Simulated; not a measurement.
**F₂GeH₄Si: search for a transition state**

Wanted: the transition state of a extrusion of a silylene or germylene (form Si1–H3 and break Si1–Ge2, Ge2–H3). The guess is relaxed with those distances held, a saddle search follows, and vibrations and two downhill relaxations check it.

The runs use an electronic-structure code, Gaussian basis; PBE0-D4, def2-SVP first, then def2-TZVP.

114 further runs of the same task are left out: 114 set aside as unsound or not needed. Runs told in other sessions of the task aren't counted.

**1. The starting structure**

The guess: 8 atoms, charge 0, spin multiplicity 1.

Atoms are counted from 1 here; the program's logs count them from 0.

Bond lengths: Si1–Ge2 2.709 Å, Si1–H6 1.468 Å, Si1–H7 1.467 Å, Si1–H8 1.457 Å, Ge2–F4 1.853 Å, Ge2–F5 1.838 Å. Angles: Ge2–Si1–H6 84.2°, Ge2–Si1–H7 151.0°, Ge2–Si1–H8 82.9°, H6–Si1–H7 111.2°, H6–Si1–H8 112.4°, H7–Si1–H8 111.2°, Si1–Ge2–F4 124.0°, Si1–Ge2–F5 85.8°, F4–Ge2–F5 94.2°.

As a file:

```
Si   -0.80440   -0.90610   -0.02970
Ge    0.87130    1.06700    0.76780
H    -0.39290    0.76480   -0.74890
F     1.04180    2.69590   -0.09830
F     2.13310    0.22930   -0.27270
H    -1.51180   -0.60850    1.22160
H    -1.70730   -1.50000   -1.02170
H     0.37030   -1.74250    0.18200
```

Distances that are to change: Si1–H3 1.87 Å, Si1–Ge2 2.71 Å, Ge2–H3 2.00 Å.

**2. Constrained relaxation of the guess**

hold/in.yaml

```yaml
crystal:
  periodic: [false, false, false]
  atoms:
    - {symbol: Si, position_ang: [-0.804400, -0.906100, -0.029700]}
    - {symbol: Ge, position_ang: [0.871300, 1.067000, 0.767800]}
    - {symbol: H, position_ang: [-0.392900, 0.764800, -0.748900]}
    - {symbol: F, position_ang: [1.041800, 2.695900, -0.098300]}
    - {symbol: F, position_ang: [2.133100, 0.229300, -0.272700]}
    - {symbol: H, position_ang: [-1.511800, -0.608500, 1.221600]}
    - {symbol: H, position_ang: [-1.707300, -1.500000, -1.021700]}
    - {symbol: H, position_ang: [0.370300, -1.742500, 0.182000]}
basis:
  gaussian: {orbitals: def2-SVP}
hamiltonian: {xc: pbe0, dispersion: d4}
relax: {f_tol: 0.04, max_steps: 150, escape_saddle: false, constraints: [{distance: [0, 2]}, {distance: [0, 1]}, {distance: [1, 2]}]}
```

Started as:

```
$ dft run in.yaml --threads 4 --pin off --events-out ev --progress --plain --max-ram 9574MiB
```

Further steps of the session: Force constants to start from; Saddle search in the small basis; Saddle search in triple zeta; Checking the order of the point; Relaxing after a step of 0.30 Å one way along the mode; Relaxing after a step of 0.30 Å the other way along the mode.

**Question.** What will these runs give? Wanted: imaginary mode; barrier from the start side; barrier from the end side; energy of the step; pairs that change; zero-point energy at the saddle.

As calculated:

| quantity | value |
| --- | --- |
| imaginary mode | 428i cm⁻¹ |
| barrier from the start side | 197.1 kJ/mol |
| barrier from the end side | 155.3 kJ/mol |
| energy of the step | +41.8 kJ/mol |
| pairs that change | Si1–H3 formed, Si1–Ge2 broken, Ge2–H3 broken |
| zero-point energy at the saddle | 0.979 eV |

**Reading.** The point has a single imaginary mode (428i cm⁻¹), as a transition state must. Going downhill both ways gives the intended start and end. At PBE0-D4/def2-TZVP the electronic barrier is 197.1 kJ/mol, about 80 kT at 298 K, and the step runs 41.8 kJ/mol uphill. These are plain relaxations, not an intrinsic reaction coordinate. Lower complexes than these ends may exist.

Cost: 122 of the runs behind this (inputs of 3 to 8 atoms) took 0.15 s to 1.8 min of wall time each (median 2.4 s), on 4 threads of Arm Neoverse V1. Among them: PBE0-D4/def2-SVP (5 runs, 8 atoms), 0.95 to 41 s each; PBE0-D4/def2-TZVP relaxation (2 runs, 3 to 5 atoms), 1.5 to 4.9 s each; PBE0-D4/def2-TZVP (2 runs, 8 atoms), 31 to 94 s each; PBE0-D4/def2-TZVP vibrational analysis (5 runs, 3 to 8 atoms), 5.5 to 77 s each. This isn't a like-for-like benchmark. The hosts were shared, and the program was a development build.
